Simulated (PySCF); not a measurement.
# C5H10Si2: runs on many settings

Which settings matter for C5H10Si2 (`CC#CC1[SiH2]C[SiH2]1`)?

The runs use PySCF 2.14.0, with density-fitted response routines of our own; the level of theory stands in each step. All values are computed, except where a source is named. Atoms are numbered from 0 throughout.

## 1. The starting structure

17 atoms, charge 0, multiplicity 1; geometry from: GFN2-xTB.

Bonds of the start (Å): C0–C1 1.45, C1–C2 1.20, C2–C3 1.43, C3–Si4 1.94, Si4–C5 1.92, C5–Si6 1.92, Si6–C3 1.94, C0–H7 1.09, C0–H8 1.09, C0–H9 1.09, C3–H10 1.09, Si4–H11 1.47, Si4–H12 1.46, C5–H13 1.09, C5–H14 1.09, Si6–H15 1.47, Si6–H16 1.46.

## 2. Excited states and response: B97-D/6-311G**

What the job is given:

```
{"job": {"kind": "uv", "xc": "B97-D", "basis": "6-311G**", "nstates": 1, "ntriplets": 2, "tda": true, "grid": 4}, "charge": 0, "multiplicity": 1}
C      3.546220     0.455771     0.023922
C      2.169551     0.035703    -0.152138
C      1.033940    -0.322080    -0.305288
C     -0.335408    -0.713076    -0.463075
Si    -1.553194     0.637156    -1.127344
C     -2.659046     0.262435     0.394142
Si    -1.369122    -0.933767     1.158764
H      3.598500     1.280017     0.736301
H      3.964317     0.788023    -0.927242
H      4.148855    -0.371626     0.400940
H     -0.363946    -1.614581    -1.080999
H     -2.147784     0.325076    -2.430452
H     -0.986053     1.984929    -1.138518
H     -3.605044    -0.211948     0.144819
H     -2.901477     1.126717     1.006471
H     -1.841163    -2.301483     1.395201
H     -0.706144    -0.415235     2.354585
```

Level: TDA B97-D/6-311G**, vertical, gas phase, core orbitals frozen in the response.

Started as:

```
$ OMP_NUM_THREADS=1 python probes_run.py task.json out
```

This one command runs all jobs of the session in turn.

Log:

```text
coarse grid: 14880 points
cycle   1  E = -775.2202842060  dE =  5.364e-01  |g| = 7.036e-01  |ddm| = 3.576e+00
cycle   2  E = -775.0154988759  dE =  2.048e-01  |g| = 1.075e+00  |ddm| = 1.763e+00
cycle   3  E = -775.3512335756  dE = -3.357e-01  |g| = 1.411e-01  |ddm| = 1.305e+00
cycle   4  E = -775.3541952752  dE = -2.962e-03  |g| = 1.065e-01  |ddm| = 2.177e-01
cycle   5  E = -775.3567066562  dE = -2.511e-03  |g| = 4.677e-02  |ddm| = 1.066e-01
cycle   6  E = -775.3572262683  dE = -5.196e-04  |g| = 1.008e-02  |ddm| = 4.055e-02
cycle   7  E = -775.3572541708  dE = -2.790e-05  |g| = 1.806e-03  |ddm| = 1.326e-02
cycle   8  E = -775.3572550016  dE = -8.308e-07  |g| = 6.071e-04  |ddm| = 2.989e-03
final grid: 357960 points
cycle   9  E = -775.3524819847  dE = -8.459e-05  |g| = 1.298e-02  |ddm| = 6.902e-02
cycle  10  E = -775.3524257728  dE =  5.621e-05  |g| = 1.807e-02  |ddm| = 2.866e-02
cycle  11  E = -775.3525115796  dE = -8.581e-05  |g| = 4.683e-03  |ddm| = 2.083e-02
cycle  12  E = -775.3525154039  dE = -3.824e-06  |g| = 2.715e-03  |ddm| = 5.051e-03
cycle  13  E = -775.3525172742  dE = -1.870e-06  |g| = 4.614e-04  |ddm| = 2.155e-03
cycle  14  E = -775.3525173290  dE = -5.487e-08  |g| = 7.457e-05  |ddm| = 4.773e-04
cycle  15  E = -775.3525173305  dE = -1.406e-09  |g| = 3.133e-05  |ddm| = 1.400e-04
cycle  16  E = -775.3525173307  dE = -2.510e-10  |g| = 5.945e-06  |ddm| = 3.945e-05
converged SCF energy = -775.3525173307

Static polarisability (au): isotropic 106.470, principal 78.231 102.566 138.611

Singlet excitations
state   eV       nm        f      main configurations
  1   4.4018    281.7   0.01417   H->L 0.99

Triplet excitations (Tamm-Dancoff, eV): 4.2642 4.5161
```

Run time: 40 s. Hardware: 1 thread of AMD EPYC 9R14, shared host; peak memory 0.73 GiB.

Frontier orbitals and where they lie:

| orbital | eV | atoms |
| --- | --- | --- |
| HOMO−3 | -7.66 | C5 31 %, C3 21 %, C2 13 % |
| HOMO−2 | -6.97 | C5 46 %, Si6 16 %, Si4 16 % |
| HOMO−1 | -5.48 | C1 38 %, C2 33 %, C3 7 % |
| HOMO | -5.24 | C1 37 %, C2 28 %, C3 12 % |
| LUMO | -0.91 | Si6 38 %, Si4 38 %, C5 8 % |
| LUMO+1 | -0.03 | Si4 19 %, Si6 19 %, H10 11 % |
| LUMO+2 | 0.31 | Si4 27 %, Si6 25 %, C1 15 % |

With each of the 1 states as a Gaussian band of 0.4 eV half-width at 1/e, the curve within the window shown has maxima at 282 nm (ε 570) L/(mol cm). Beyond the last state computed it falls off for lack of states. The curve at chosen wavelengths:

```tsv
nm	ε (L/mol/cm)
264	327
266	370
269	433
271	470
274	518
276	542
279	566
281	573
284	570
286	560
289	534
291	510
294	468
296	437
299	387
301	353
304	303
306	272
309	227
311	199
314	162
316	141
319	112
321	95
324	74
326	63
```

Ground-state properties from the same run:

| property | computed |
| --- | --- |
| dipole moment (D) | 0.53 |
| polarisability (Å³) | 15.78 |
| HOMO–LUMO gap (eV) | 4.34 |
| −ε(HOMO) (eV) | 5.24 |

## 3. Shielding tensors: PBE0/pcSseg-0 in dichloromethane

Same as in step 2 but for these lines:

```diff
@@ -1,2 +1,2 @@
-{"job": {"kind": "uv", "xc": "B97-D", "basis": "6-311G**", "nstates": 1, "ntriplets": 2, "tda": true, "grid": 4}, "charge": 0, "multiplicity": 1}
+{"job": {"kind": "nmr", "xc": "PBE0", "basis": "pcSseg-0", "solvent": "dichloromethane", "pop": false}, "charge": 0, "multiplicity": 1}
 C      3.546220     0.455771     0.023922
```

Level: GIAO PBE0/pcSseg-0 NMR shielding, non-relativistic, IEF-PCM dichloromethane.

Log:

```text
coarse grid: 14880 points
cycle   1  E = -773.7838898935  dE =  6.102e-01  |g| = 4.072e-01  |ddm| = 4.595e+00
cycle   2  E = -773.7777732729  dE =  6.117e-03  |g| = 4.327e-01  |ddm| = 1.053e+00
cycle   3  E = -773.8291881421  dE = -5.141e-02  |g| = 5.264e-02  |ddm| = 6.240e-01
cycle   4  E = -773.8297713005  dE = -5.832e-04  |g| = 2.580e-02  |ddm| = 1.009e-01
cycle   5  E = -773.8299005082  dE = -1.292e-04  |g| = 1.392e-02  |ddm| = 4.118e-02
cycle   6  E = -773.8299483286  dE = -4.782e-05  |g| = 6.224e-04  |ddm| = 1.601e-02
cycle   7  E = -773.8299484098  dE = -8.121e-08  |g| = 3.434e-04  |ddm| = 1.974e-03
final grid: 133616 points
cycle   8  E = -773.8770073568  dE = -1.496e-05  |g| = 4.492e-03  |ddm| = 2.413e-02
cycle   9  E = -773.8770059493  dE =  1.407e-06  |g| = 5.107e-03  |ddm| = 1.256e-02
cycle  10  E = -773.8770126848  dE = -6.735e-06  |g| = 4.719e-04  |ddm| = 6.865e-03
cycle  11  E = -773.8770127372  dE = -5.241e-08  |g| = 1.689e-04  |ddm| = 7.802e-04
cycle  12  E = -773.8770127427  dE = -5.490e-09  |g| = 8.590e-05  |ddm| = 2.626e-04
cycle  13  E = -773.8770127445  dE = -1.806e-09  |g| = 1.287e-05  |ddm| = 1.058e-04
cycle  14  E = -773.8770127446  dE = -3.411e-11  |g| = 3.336e-06  |ddm| = 1.923e-05
converged SCF energy = -773.8770127446

GIAO shielding tensors (ppm)
atom      isotropic    diamagn.    paramagn.     s11        s22        s33       span
  0 C      190.761     238.882     -48.121    183.284    183.549    205.451     22.167
  1 C      113.727     289.557    -175.830     36.524     44.939    259.717    223.192
  2 C      106.529     276.231    -169.702     15.158     22.568    281.863    266.704
  3 C      195.314     251.965     -56.651    171.862    198.120    215.960     44.098
  4 Si     391.503     878.439    -486.936    338.793    370.014    465.701    126.908
  5 C      207.000     266.738     -59.738    186.726    216.535    217.740     31.014
  6 Si     391.651     878.433    -486.783    339.047    369.906    465.998    126.951
  7 H       31.194      26.693       4.501     25.739     29.942     37.900     12.161
  8 H       31.242      26.069       5.173     25.815     29.575     38.336     12.521
  9 H       31.249      25.975       5.274     25.823     29.524     38.400     12.577
 10 H       31.096      30.944       0.152     25.707     30.655     36.925     11.217
 11 H       28.102      30.179      -2.078     24.409     25.913     33.983      9.574
 12 H       28.337      29.487      -1.150     24.742     27.180     33.088      8.346
 13 H       32.594      34.583      -1.989     28.218     28.476     41.087     12.869
 14 H       32.657      33.327      -0.670     28.067     28.460     41.445     13.378
 15 H       28.103      30.173      -2.070     24.413     25.911     33.985      9.572
 16 H       28.335      29.482      -1.147     24.745     27.172     33.089      8.344
```

Run time: 7.4 s. Hardware: 1 thread of AMD EPYC 9R14, shared host; peak memory 0.62 GiB.

No reference compound was run at this level, so shieldings alone are listed. Atoms listed in one row are averaged.

| atoms | environment | σ (ppm) |
| --- | --- | --- |
| C2 | alkyne carbon | 106.5 |
| C1 | alkyne carbon | 113.7 |
| C0 | propargylic methyl carbon | 190.8 |
| C3 | propargylic sp3 CH bonded to 2 Si | 195.3 |
| C5 | sp3 CH2 bonded to 2 Si | 207.0 |
| H11, H15 | hydrogen on a silicon bonded to 2 C, in a 4-membered ring | 28.10 |
| H12, H16 | hydrogen on a silicon bonded to 2 C, in a 4-membered ring | 28.34 |
| H10 | hydrogen on a propargylic sp3 CH bonded to 2 Si | 31.10 |
| H7, H8, H9 | hydrogen on a propargylic methyl carbon | 31.23 |
| H13 | hydrogen on an sp3 CH2 bonded to 2 Si | 32.59 |
| H14 | hydrogen on an sp3 CH2 bonded to 2 Si | 32.66 |
| Si4, Si6 | silicon bonded to 2 C, 2 H, in a 4-membered ring | 391.6 |

Ring of atoms C3, Si4, C5, Si6: NICS(0) -2.8, NICS(1) -1.8, NICS(1)zz 5.6 ppm (means of both faces; NICS(1) differs between them: -2.8 and -0.8). The ring holds saturated atoms, so no π current runs round it: these values come from its σ bonds, any local π bonds and neighbouring rings, and say nothing of aromaticity.

## 4. NMR shieldings: PBE/6-311G** in methanol

Same as in step 3 but for these lines:

```diff
@@ -1,2 +1,2 @@
-{"job": {"kind": "nmr", "xc": "PBE0", "basis": "pcSseg-0", "solvent": "dichloromethane", "pop": false}, "charge": 0, "multiplicity": 1}
+{"job": {"kind": "nmr", "xc": "PBE", "basis": "6-311G**", "solvent": "methanol", "pop": false}, "charge": 0, "multiplicity": 1}
 C      3.546220     0.455771     0.023922
```

Method: GIAO PBE/6-311G** NMR shielding, non-relativistic, IEF-PCM methanol.

Log:

```text
coarse grid: 14880 points
cycle   1  E = -774.8126118929  dE =  5.595e-01  |g| = 7.552e-01  |ddm| = 3.600e+00
cycle   2  E = -774.5791017408  dE =  2.335e-01  |g| = 1.146e+00  |ddm| = 1.728e+00
cycle   3  E = -774.9528117971  dE = -3.737e-01  |g| = 1.668e-01  |ddm| = 1.278e+00
cycle   4  E = -774.9580793204  dE = -5.268e-03  |g| = 9.960e-02  |ddm| = 2.093e-01
cycle   5  E = -774.9600891339  dE = -2.010e-03  |g| = 4.976e-02  |ddm| = 9.882e-02
cycle   6  E = -774.9606660248  dE = -5.769e-04  |g| = 9.944e-03  |ddm| = 3.917e-02
cycle   7  E = -774.9606926658  dE = -2.664e-05  |g| = 1.338e-03  |ddm| = 1.080e-02
cycle   8  E = -774.9606930404  dE = -3.745e-07  |g| = 5.420e-04  |ddm| = 1.755e-03
final grid: 133616 points
cycle   9  E = -774.9592038566  dE = -2.389e-05  |g| = 1.157e-02  |ddm| = 4.961e-02
cycle  10  E = -774.9591487684  dE =  5.509e-05  |g| = 1.840e-02  |ddm| = 2.321e-02
cycle  11  E = -774.9592362729  dE = -8.750e-05  |g| = 1.933e-03  |ddm| = 1.545e-02
cycle  12  E = -774.9592372688  dE = -9.959e-07  |g| = 3.273e-04  |ddm| = 1.868e-03
cycle  13  E = -774.9592372860  dE = -1.728e-08  |g| = 2.290e-04  |ddm| = 4.242e-04
cycle  14  E = -774.9592372982  dE = -1.219e-08  |g| = 6.234e-05  |ddm| = 1.879e-04
cycle  15  E = -774.9592372991  dE = -9.034e-10  |g| = 1.519e-05  |ddm| = 5.932e-05
converged SCF energy = -774.9592372991

GIAO shielding tensors (ppm)
atom      isotropic    diamagn.    paramagn.     s11        s22        s33       span
  0 C      182.638     243.088     -60.450    174.321    174.501    199.092     24.771
  1 C      107.976     275.812    -167.836     31.773     41.585    250.572    218.799
  2 C      103.484     260.669    -157.185     12.824     22.673    274.955    262.131
  3 C      176.984     251.107     -74.124    151.629    180.746    198.576     46.947
  4 Si     357.892     880.442    -522.550    316.351    344.129    413.196     96.845
  5 C      193.450     254.356     -60.906    172.190    203.639    204.520     32.330
  6 Si     358.039     880.434    -522.395    316.596    343.980    413.542     96.946
  7 H       29.968      28.753       1.214     24.939     28.686     36.279     11.340
  8 H       30.010      27.780       2.230     24.941     28.390     36.698     11.757
  9 H       30.019      27.636       2.384     24.955     28.351     36.752     11.798
 10 H       29.143      30.970      -1.827     24.523     29.814     33.091      8.568
 11 H       26.515      30.137      -3.622     23.596     24.617     31.331      7.735
 12 H       26.829      30.691      -3.862     24.275     25.684     30.529      6.254
 13 H       31.115      29.922       1.193     27.597     27.896     37.853     10.256
 14 H       31.145      30.318       0.827     27.438     27.720     38.277     10.839
 15 H       26.517      30.130      -3.614     23.599     24.616     31.335      7.736
 16 H       26.827      30.682      -3.855     24.274     25.677     30.529      6.255
```

Wall time 18 s (1 thread of AMD EPYC 9R14, shared host); peak memory 0.82 GiB.

In short: σ C2 103.5, C1 108.0, C3 177.0, C0 182.6, H11 26.52, H12 26.83 ppm (means over like atoms).

## 5. NMR shieldings: PBE0/def2-SVP in methanol

Same as in step 4 but for these lines:

```diff
@@ -1,2 +1,2 @@
-{"job": {"kind": "nmr", "xc": "PBE", "basis": "6-311G**", "solvent": "methanol", "pop": false}, "charge": 0, "multiplicity": 1}
+{"job": {"kind": "nmr", "xc": "PBE0", "basis": "def2-SVP", "solvent": "methanol", "pop": true}, "charge": 0, "multiplicity": 1}
 C      3.546220     0.455771     0.023922
```

Level: GIAO PBE0/def2-SVP NMR shielding, non-relativistic, IEF-PCM methanol.

Log:

```text
coarse grid: 14880 points
cycle   1  E = -774.4992642563  dE =  6.418e-01  |g| = 4.691e-01  |ddm| = 4.340e+00
cycle   2  E = -774.4900584084  dE =  9.206e-03  |g| = 4.935e-01  |ddm| = 1.091e+00
cycle   3  E = -774.5599316819  dE = -6.987e-02  |g| = 6.427e-02  |ddm| = 5.934e-01
cycle   4  E = -774.5607846079  dE = -8.529e-04  |g| = 3.343e-02  |ddm| = 9.559e-02
cycle   5  E = -774.5610420456  dE = -2.574e-04  |g| = 1.382e-02  |ddm| = 4.080e-02
cycle   6  E = -774.5610878416  dE = -4.580e-05  |g| = 2.573e-03  |ddm| = 1.468e-02
cycle   7  E = -774.5610896373  dE = -1.796e-06  |g| = 2.551e-04  |ddm| = 3.594e-03
final grid: 133616 points
cycle   8  E = -774.6633222123  dE = -1.918e-05  |g| = 6.417e-03  |ddm| = 2.653e-02
cycle   9  E = -774.6633184682  dE =  3.744e-06  |g| = 7.473e-03  |ddm| = 1.437e-02
cycle  10  E = -774.6633335264  dE = -1.506e-05  |g| = 6.950e-04  |ddm| = 7.869e-03
cycle  11  E = -774.6633336549  dE = -1.285e-07  |g| = 1.883e-04  |ddm| = 8.524e-04
cycle  12  E = -774.6633336613  dE = -6.351e-09  |g| = 1.101e-04  |ddm| = 2.618e-04
cycle  13  E = -774.6633336643  dE = -3.002e-09  |g| = 1.060e-05  |ddm| = 1.127e-04
cycle  14  E = -774.6633336643  dE = -2.865e-11  |g| = 4.137e-06  |ddm| = 1.980e-05
converged SCF energy = -774.6633336643

GIAO shielding tensors (ppm)
atom      isotropic    diamagn.    paramagn.     s11        s22        s33       span
  0 C      192.877     251.492     -58.615    186.009    186.249    206.374     20.365
  1 C      121.370     268.742    -147.373     48.018     57.509    258.583    210.565
  2 C      117.020     259.355    -142.335     32.269     40.990    277.800    245.532
  3 C      193.042     256.672     -63.631    171.814    195.060    212.251     40.437
  4 Si     434.113     881.890    -447.777    394.536    428.797    479.007     84.471
  5 C      204.025     251.811     -47.786    186.701    211.577    213.796     27.095
  6 Si     434.217     881.881    -447.664    394.698    428.659    479.295     84.597
  7 H       29.921      30.709      -0.788     24.686     28.477     36.600     11.914
  8 H       29.955      28.343       1.612     24.699     28.169     36.997     12.298
  9 H       29.962      27.991       1.971     24.709     28.124     37.053     12.345
 10 H       29.478      31.013      -1.535     24.623     29.486     34.326      9.702
 11 H       26.773      30.140      -3.366     23.862     24.616     31.841      7.979
 12 H       27.001      31.021      -4.020     24.352     25.687     30.964      6.612
 13 H       31.063      29.394       1.668     27.212     27.501     38.475     11.264
 14 H       31.103      30.420       0.682     27.131     27.348     38.829     11.697
 15 H       26.774      30.133      -3.358     23.865     24.615     31.843      7.978
 16 H       26.999      31.013      -4.014     24.352     25.681     30.963      6.611
```

It took 15 s on 1 thread of AMD EPYC 9R14, shared host; peak memory 0.9 GiB.

In short: σ C2 117.0, C1 121.4, C0 192.9, C3 193.0, H11 26.77, H12 27.00 ppm (means over like atoms).

(Continued in part 2 of 2.)
